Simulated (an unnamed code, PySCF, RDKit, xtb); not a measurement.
# Solving SiH4SeO, step by step, part 2 of 2

Only the formula SiH4SeO is given. Aim: find the structure of lowest free energy at 298.15 K, then its properties.

xtb, the unnamed code and PySCF; isolated molecules.

## (12) Density, orbitals and dipole (PBE0/def2-TZVPD)

Contents of input.yaml:

```yaml
basis:
  gaussian:
    orbitals: def2-TZVPD
crystal:
  periodic: [false, false, false]
  atoms:
    - {symbol: O, position_ang: [1.871741, -0.773435, -0.138253]}
    - {symbol: Se, position_ang: [-1.000635, -2.241001, -0.834471]}
    - {symbol: Si, position_ang: [0.847065, -1.031352, -1.397659]}
    - {symbol: H, position_ang: [1.455190, -1.846691, -2.478441]}
    - {symbol: H, position_ang: [0.491295, 0.320840, -1.872028]}
    - {symbol: H, position_ang: [2.114307, -1.539906, 0.389984]}
    - {symbol: H, position_ang: [-1.499228, -1.195611, 0.069261]}
hamiltonian:
  xc: pbe0
output: {forces: true, orbitals: {seedname: orbitals}}
```

Command:

```sh
$ dft run input.yaml --threads 2 --pin off --max-ram 4350MiB --events-out events.jsonl --progress --plain --runs-dir runs
```

Standard output, cut to the lines that bear on the results:

```text
Warning: RAYON_NUM_THREADS=2 ignored (pool sized by the plan → 2); use --threads N
Functional definition: PBE0
  name "PBE0"
[...]
1137 factors; their error is unknown
[...]
mean field -75329.36828431 eV, -2768.3032243686 hartree, gradient 3.1e-5 eV, S^2 0.000000; 0 other end points of the search recorded, 0 dependent functions left out
[...]
reference -75329.36832754 eV, -2768.3032259575 hartree; 30, 30 occupied and 146, 146 virtual orbitals, 1137 factors
Total energy: -75329.36832754 eV, -2768.3032259575 hartree
Atom 0 at     1.871741    -0.773435    -0.138253 Å, force     0.017703    -0.138900     0.048923 eV/Å
Atom 1 at    -1.000635    -2.241001    -0.834471 Å, force     0.038312     0.027160    -0.003106 eV/Å
Atom 2 at     0.847065    -1.031352    -1.397659 Å, force    -0.023948    -0.012509     0.015243 eV/Å
Atom 3 at     1.455190    -1.846691    -2.478441 Å, force     0.018648    -0.005808    -0.003777 eV/Å
Atom 4 at     0.491295     0.320840    -1.872028 Å, force    -0.012759     0.017058    -0.005566 eV/Å
Atom 5 at     2.114307    -1.539906     0.389984 Å, force    -0.021955     0.112577    -0.058071 eV/Å
Atom 6 at    -1.499228    -1.195611     0.069261 Å, force    -0.016001     0.000423     0.006356 eV/Å
Dipole moment:     0.080362    -0.083840     0.099355 e Å
```

It took 4.5 s on 2 threads of Arm Neoverse V1, shared host.

## (13) Frequencies after a tight-binding relaxation (GFN2-xTB)

Contents of start.xyz:

```xyz
7
c755a
O      1.871741    -0.773435    -0.138253
Se    -1.000635    -2.241001    -0.834471
Si     0.847065    -1.031352    -1.397659
H      1.455190    -1.846691    -2.478441
H      0.491295     0.320840    -1.872028
H      2.114307    -1.539906     0.389984
H     -1.499228    -1.195611     0.069261
```

Command:

```sh
$ xtb start.xyz --gfn 2 --ohess tight
```

Standard output, cut to the lines that bear on the results:

```text
* xtb version 6.7.1
[...]
          :  # basis functions                  28          :
[...]
          :  # electrons                        20          :
[...]
          :  Hamiltonian                  GFN2-xTB          :
[...]
          :  net charge                          0          :
          :  unpaired electrons                  0          :
[...]
   *** convergence criteria satisfied after 12 iterations ***
[...]
   *** GEOMETRY OPTIMIZATION CONVERGED AFTER 12 ITERATIONS ***
[...]
   *** convergence criteria satisfied after 3 iterations ***
[...]
         ::                     SUMMARY                     ::
         :::::::::::::::::::::::::::::::::::::::::::::::::::::
         :: total energy             -11.081832226660 Eh    ::
         :: gradient norm              0.000125756304 Eh/a0 ::
         :: HOMO-LUMO gap              4.743682741986 eV    ::
         ::.................................................::
         :: SCC energy               -11.146001951676 Eh    ::
         :: -> isotropic ES            0.041622318062 Eh    ::
         :: -> anisotropic ES          0.001540952893 Eh    ::
         :: -> anisotropic XC          0.000487864582 Eh    ::
         :: -> dispersion             -0.003610308822 Eh    ::
         :: repulsion energy           0.064169725016 Eh    ::
         :: add. restraining           0.000000000000 Eh    ::
         :: total charge              -0.000000000000 e     ::
         :::::::::::::::::::::::::::::::::::::::::::::::::::::
[...]
        10        2.0000           -0.3790979             -10.3158 (HOMO)
        11                         -0.2047707              -5.5721 (LUMO)
[...]
     #   Z          covCN         q      C6AA      α(0)
     1   8          1.576    -0.452    21.928     6.319
     2  34          1.796    -0.460   251.682    27.645
     3  14          3.485     0.548    99.975    19.383
     4   1          0.921    -0.063     4.432     3.293
     5   1          0.922    -0.046     3.987     3.123
     6   1          0.809     0.319     0.667     1.283
     7   1          0.926     0.154     1.362     1.825
[...]
          | TOTAL ENERGY              -11.081832226661 Eh   |
          | TOTAL ENTHALPY            -11.038184040800 Eh   |
          | TOTAL FREE ENERGY         -11.074765676685 Eh   |
          | GRADIENT NORM               0.000125741900 Eh/α |
[...]
```

## (14) Electronic excitations (TD-B3LYP/def2-SVPD)

An in-house driver calls PySCF's response routines at TD-B3LYP/def2-SVPD; it has no typed input.

Standard output:

```text
coarse grid: 28816 points
cycle   1  E = -2768.2664930076  dE = -7.004e-01  |g| = 7.164e-01  |ddm| = 2.904e+00
cycle   2  E = -2768.0280871120  dE =  2.384e-01  |g| = 1.305e+00  |ddm| = 1.678e+00
cycle   3  E = -2768.3618591725  dE = -3.338e-01  |g| = 9.328e-02  |ddm| = 1.099e+00
cycle   4  E = -2768.3639231200  dE = -2.064e-03  |g| = 4.198e-02  |ddm| = 1.956e-01
cycle   5  E = -2768.3644915536  dE = -5.684e-04  |g| = 1.128e-02  |ddm| = 7.613e-02
cycle   6  E = -2768.3645063152  dE = -1.476e-05  |g| = 1.162e-03  |ddm| = 1.154e-02
cycle   7  E = -2768.3645066390  dE = -3.239e-07  |g| = 3.774e-04  |ddm| = 1.900e-03
final grid: 57696 points
cycle   8  E = -2768.3644691873  dE = -1.987e-08  |g| = 4.058e-04  |ddm| = 3.264e-03
cycle   9  E = -2768.3644691680  dE =  1.933e-08  |g| = 4.937e-04  |ddm| = 1.206e-03
cycle  10  E = -2768.3644692430  dE = -7.502e-08  |g| = 8.606e-05  |ddm| = 6.434e-04
cycle  11  E = -2768.3644692444  dE = -1.469e-09  |g| = 7.378e-06  |ddm| = 7.825e-05
cycle  12  E = -2768.3644692445  dE = -2.683e-11  |g| = 1.692e-06  |ddm| = 1.237e-05
converged SCF energy = -2768.3644692445

Static polarisability (au): isotropic 61.493, principal 54.424 56.802 73.253

Singlet excitations
state   eV       nm        f      main configurations
  1   5.3760    230.6   0.01314   H->L 0.82, H->L+1 0.14
  2   5.8526    211.8   0.04799   H->L+2 0.62, H->L+1 0.24, H->L 0.12
  3   6.0622    204.5   0.03047   H->L+1 0.57, H->L+2 0.34
  4   6.9526    178.3   0.02592   H-1->L 0.81, H->L+3 0.14
  5   7.0017    177.1   0.01012   H->L+3 0.62, H->L+4 0.26, H-1->L 0.08
  6   7.0824    175.1   0.03539   H->L+4 0.64, H->L+3 0.15, H-1->L+1 0.09
  7   7.2030    172.1   0.01757   H-1->L+1 0.78
  8   7.3281    169.2   0.05050   H->L+5 0.93

Triplet excitations (Tamm-Dancoff, eV): 4.9762 5.4990 5.6594
```

The roots found:

```csv
excited state,energy (eV),strength
1,5.376,0.0131
2,5.853,0.0480
3,6.062,0.0305
4,6.953,0.0259
5,7.002,0.0101
6,7.082,0.0354
7,7.203,0.0176
8,7.328,0.0505
```

## (15) NMR shieldings (GIAO PBE0/pcSseg-1)

An in-house driver calls PySCF's response routines at GIAO PBE0/pcSseg-1; it has no typed input.

Standard output:

```text
coarse grid: 28816 points
cycle   1  E = -2767.8819261567  dE = -8.260e-01  |g| = 9.403e-01  |ddm| = 2.483e+00
cycle   2  E = -2767.7418079260  dE =  1.401e-01  |g| = 1.161e+00  |ddm| = 1.311e+00
cycle   3  E = -2767.9666771740  dE = -2.249e-01  |g| = 2.403e-01  |ddm| = 1.045e+00
cycle   4  E = -2767.9768490191  dE = -1.017e-02  |g| = 2.868e-02  |ddm| = 1.782e-01
cycle   5  E = -2767.9769747823  dE = -1.258e-04  |g| = 8.640e-03  |ddm| = 3.421e-02
cycle   6  E = -2767.9769981638  dE = -2.338e-05  |g| = 2.799e-03  |ddm| = 1.298e-02
cycle   7  E = -2767.9769995637  dE = -1.400e-06  |g| = 5.852e-04  |ddm| = 3.289e-03
final grid: 57696 points
cycle   8  E = -2767.9769921273  dE = -2.029e-08  |g| = 6.471e-04  |ddm| = 1.287e-03
cycle   9  E = -2767.9769921168  dE =  1.046e-08  |g| = 7.418e-04  |ddm| = 1.210e-03
cycle  10  E = -2767.9769921831  dE = -6.624e-08  |g| = 6.063e-05  |ddm| = 5.907e-04
cycle  11  E = -2767.9769921838  dE = -7.217e-10  |g| = 1.441e-05  |ddm| = 5.432e-05
converged SCF energy = -2767.9769921838

GIAO shielding tensors (ppm)
atom      isotropic    diamagn.    paramagn.     s11        s22        s33       span
  0 O      283.857     389.422    -105.565    242.477    284.962    324.132     81.655
  1 Se    2065.078    3002.888    -937.809   1784.569   2060.862   2349.804    565.234
  2 Si     362.109     877.408    -515.300    286.985    363.340    436.001    149.016
  3 H       25.850      26.529      -0.679     21.297     24.551     31.703     10.407
  4 H       25.899      28.424      -2.526     21.372     24.705     31.619     10.247
  5 H       30.275      30.265       0.010     22.523     26.603     41.700     19.177
  6 H       30.281      31.542      -1.262     21.288     25.096     44.458     23.170
```

Isotropic shieldings, averaged over atoms that the bond graph makes equivalent (absolute, not shifts; non-relativistic, which misses 10 ppm and more beside bromine and heavier atoms):

```csv
atoms,shielding (ppm)
O1,283.9
Se2,2065.1
Si3,362.1
"H4, H5",25.87
H6,30.28
H7,30.28
```

## (16) The cation at the same geometry (PBE0/def2-TZVPD)

Changes to input.yaml since step 12:

```diff
@@ -1,4 +1 @@
-basis:
-  gaussian:
-    orbitals: def2-TZVPD
 crystal:
@@ -13,4 +10,6 @@
     - {symbol: H, position_ang: [-1.499228, -1.195611, 0.069261]}
-hamiltonian:
-  xc: pbe0
-output: {forces: true, orbitals: {seedname: orbitals}}
+basis:
+  gaussian: {orbitals: def2-TZVPD}
+total_charge: 1
+magnetization: {spin_polarized: true, initial_magnetization: 1}
+hamiltonian: {xc: pbe0}
```

Command:

```sh
$ dft run input.yaml --threads 2 --pin off --max-ram 4350MiB --events-out events.jsonl --progress --plain --runs-dir runs
```

Standard output:

```text
Warning: RAYON_NUM_THREADS=2 ignored (pool sized by the plan → 2); use --threads N
Functional definition: PBE0
  name "PBE0"
  parameter a = 0.25
  parameter kappa = 0.804
  parameter beta = 0.06672455060314922
  exchange = (1 - a)*pbe_x(kappa = kappa, mu = beta*pi^2/3) + a*exact_x
  correlation = pbe_c(beta = beta)
1137 factors; their error is unknown
mean field evaluation 1: about -75307.5468 eV, gradient 5.9e1 eV
mean field evaluation 2: about -75167.3738 eV, gradient 1.4e2 eV
mean field evaluation 4: about -75319.2799 eV, gradient 9.8e0 eV
mean field evaluation 8: about -75319.5610 eV, gradient 2.6e-1 eV
mean field evaluation 16: about -75319.8565 eV, gradient 2.7e-3 eV
mean field -75319.85647571 eV, -2767.9536718498 hartree, gradient 3.5e-5 eV, S^2 0.754675; 2 other end points of the search recorded, 0 dependent functions left out
reference -75319.85651160 eV, -2767.9536731690 hartree; 30, 29 occupied and 146, 147 virtual orbitals, 1137 factors
Total energy: -75319.85651160 eV, -2767.9536731690 hartree
```

Wall time 9.9 s (2 threads of Arm Neoverse V1, shared host); peak memory 0.56 GiB.

Difference from the parent: 9.51 eV.

## (17) The anion at the same geometry (PBE0/def2-TZVPD)

Contents of input.yaml:

```yaml
crystal:
  periodic: [false, false, false]
  atoms:
    - symbol: O
      position_ang: [1.871741, -0.773435, -0.138253]
    - symbol: Se
      position_ang: [-1.000635, -2.241001, -0.834471]
    - symbol: Si
      position_ang: [0.847065, -1.031352, -1.397659]
    - symbol: H
      position_ang: [1.455190, -1.846691, -2.478441]
    - symbol: H
      position_ang: [0.491295, 0.320840, -1.872028]
    - symbol: H
      position_ang: [2.114307, -1.539906, 0.389984]
    - symbol: H
      position_ang: [-1.499228, -1.195611, 0.069261]
basis:
  gaussian: {orbitals: def2-TZVPD}
total_charge: -1
magnetization: {spin_polarized: true, initial_magnetization: 1}
hamiltonian: {xc: pbe0}
scf: {lower_state_search: off}
```

Command:

```sh
$ dft run input.yaml --threads 2 --pin off --max-ram 4350MiB --events-out events.jsonl --progress --plain --runs-dir runs
```

Standard output, cut to the lines that bear on the results:

```text
Warning: RAYON_NUM_THREADS=2 ignored (pool sized by the plan → 2); use --threads N
Functional definition: PBE0
  name "PBE0"
[...]
1137 factors; their error is unknown
[...]
mean field -75328.70393958 eV, -2768.2788101502 hartree, gradient 9.0e-6 eV, S^2 0.750470; 0 other end points of the search recorded, 0 dependent functions left out
reference -75328.70397721 eV, -2768.2788115330 hartree; 31, 30 occupied and 145, 146 virtual orbitals, 1137 factors
Total energy: -75328.70397721 eV, -2768.2788115330 hartree
Checks for a lower state left out: stability, starts, cluster_reference, orbital_swaps, neighbouring_geometries, increment
```

Wall time 6 s (2 threads of Arm Neoverse V1, shared host); peak memory 0.5 GiB.

Parent less the species with the added electron: -0.66 eV. The extra electron isn't bound at this geometry, so the number measures the basis, not the molecule.

## (18) The triplet at the same geometry (PBE0/def2-TZVPD)

Contents of input.yaml:

```yaml
basis:
  gaussian: {orbitals: def2-TZVPD}
crystal:
  periodic: [false, false, false]
  atoms:
    - {symbol: O, position_ang: [1.871741, -0.773435, -0.138253]}
    - {symbol: Se, position_ang: [-1.000635, -2.241001, -0.834471]}
    - {symbol: Si, position_ang: [0.847065, -1.031352, -1.397659]}
    - {symbol: H, position_ang: [1.455190, -1.846691, -2.478441]}
    - {symbol: H, position_ang: [0.491295, 0.320840, -1.872028]}
    - {symbol: H, position_ang: [2.114307, -1.539906, 0.389984]}
    - {symbol: H, position_ang: [-1.499228, -1.195611, 0.069261]}
magnetization: {spin_polarized: true, initial_magnetization: 2}
hamiltonian: {xc: {name: PBE0}}
```

Command:

```sh
$ dft run input.yaml --threads 2 --pin off --max-ram 4350MiB --events-out events.jsonl --progress --plain --runs-dir runs
```

Standard output:

```text
Warning: RAYON_NUM_THREADS=2 ignored (pool sized by the plan → 2); use --threads N
Functional definition: PBE0
  name "PBE0"
  parameter a = 0.25
  parameter kappa = 0.804
  parameter beta = 0.06672455060314922
  exchange = (1 - a)*pbe_x(kappa = kappa, mu = beta*pi^2/3) + a*exact_x
  correlation = pbe_c(beta = beta)
1137 factors; their error is unknown
mean field evaluation 1: about -75316.1337 eV, gradient 4.3e1 eV
mean field evaluation 2: about -75230.6203 eV, gradient 1.3e2 eV
mean field evaluation 4: about -75321.8541 eV, gradient 1.6e1 eV
mean field evaluation 8: about -75323.9722 eV, gradient 4.8e-1 eV
mean field evaluation 16: about -75324.2810 eV, gradient 1.3e-2 eV
mean field evaluation 32: about -75324.2811 eV, gradient 6.9e-6 eV
mean field -75324.28105025 eV, -2768.1162719652 hartree, gradient 6.9e-6 eV, S^2 2.006083; 5 other end points of the search recorded, 0 dependent functions left out
reference -75324.28110410 eV, -2768.1162739440 hartree; 31, 29 occupied and 145, 147 virtual orbitals, 1137 factors
Total energy: -75324.28110410 eV, -2768.1162739440 hartree
```

It took 15 s on 2 threads of Arm Neoverse V1, shared host; peak memory 0.59 GiB.

It lies 5.09 eV above the singlet.

## (19) Stability of the closed-shell solution (PBE0/def2-SVP)

Contents of mol.xyz:

```xyz
7
H4OSeSi
O      1.871741    -0.773435    -0.138253
Se    -1.000635    -2.241001    -0.834471
Si     0.847065    -1.031352    -1.397659
H      1.455190    -1.846691    -2.478441
H      0.491295     0.320840    -1.872028
H      2.114307    -1.539906     0.389984
H     -1.499228    -1.195611     0.069261
```

Contents of calc.py:

```python
from pyscf import gto, dft

system = gto.M(
    atom='mol.xyz',
    charge=0,
    basis='def2-svp',
    max_memory=3100,
    verbose=3,
)

calc0 = dft.RKS(system)
calc0.xc = 'pbe0'
calc0 = calc0.density_fit(auxbasis='def2-universal-jkfit')
calc0.grids.level = 3
calc0.max_cycle = 100
calc0.kernel()
if not calc0.converged:
    calc0 = calc0.newton().run(calc0.mo_coeff, calc0.mo_occ)

etot = calc0.e_tot
print('Final energy', etot)
mo_i, mo_e, stable_i, stable_e = calc0.stability(internal=True, external=True, return_status=True)
print('stable: internal', stable_i, 'external', stable_e)
```

Command:

```sh
$ OMP_NUM_THREADS=2 python calc.py
```

Standard output:

```text
converged SCF energy = -2767.80294709771
Final energy -2767.8029470977085
<class 'pyscf.df.df_jk.DFRKS'> wavefunction is stable in the internal stability analysis
<class 'pyscf.df.df_jk.DFRKS'> wavefunction is stable in the real -> complex stability analysis
<class 'pyscf.df.df_jk.DFRKS'> wavefunction is stable in the RHF/RKS -> UHF/UKS stability analysis
stable: internal True external True
```

## (20) Outcome

What follows sums up all 2 parts.

| quantity | value |
| --- | --- |
| lowest structure found | O[SiH2][SeH], singlet, C1 |
| next finalist | O[SiH2][SeH], singlet, 0.3 kcal/mol higher in G |
| share at equilibrium, among the finalists | 63.8 % |
| funnel | 17 starts, 14 minima at GFN2-xTB, 7 screening runs, 3 relaxed, 3 ranked |
| harmonic wavenumbers, lowest and highest (r2SCAN-D4/def2-TZVP) | 176 and 3852 cm⁻¹ |
| rotational constants, same geometry | 0.5905, 0.07912, 0.07289 cm⁻¹ |
| dipole moment (PBE0/def2-TZVPD) | 0.73 D |
| HOMO energy (PBE0/def2-TZVPD) | -7.29 eV |
| LUMO energy (PBE0/def2-TZVPD) | -0.37 eV |
| HOMO–LUMO gap (PBE0/def2-TZVPD) | 6.91 eV |
| lowest excitation (TD-B3LYP/def2-SVPD) | 5.38 eV (f = 0.013) |
| strongest of the states computed, same level | 7.33 eV (f = 0.051) |
| lowest triplet excitation, same level, Tamm-Dancoff | 4.98 eV |
| vertical ionisation energy | 9.51 eV |
| vertical electron affinity | -0.66 eV (unbound: the value depends on the basis) |
| vertical triplet less singlet | +5.09 eV |

In words: `O[SiH2][SeH]` comes out lowest. The next finalist is drawn with the same bonds. At 0.3 kcal/mol the two aren't resolved. GFN2-xTB, HF/STO-3G, r2SCAN-D4/def2-SVP, r2SCAN-D4/def2-TZVP, HF/def2-TZVP and MP2/def2-TZVP already put its bonding pattern lowest among the structures in one piece. The search is not exhaustive (a finite list of starts, one conformer a finalist), so a lower isomer can't be ruled out. Patterns outside the rules of the enumeration were met only by chance. The lowest isomer need not be the one that is made and kept in a bottle, which depends on barriers.
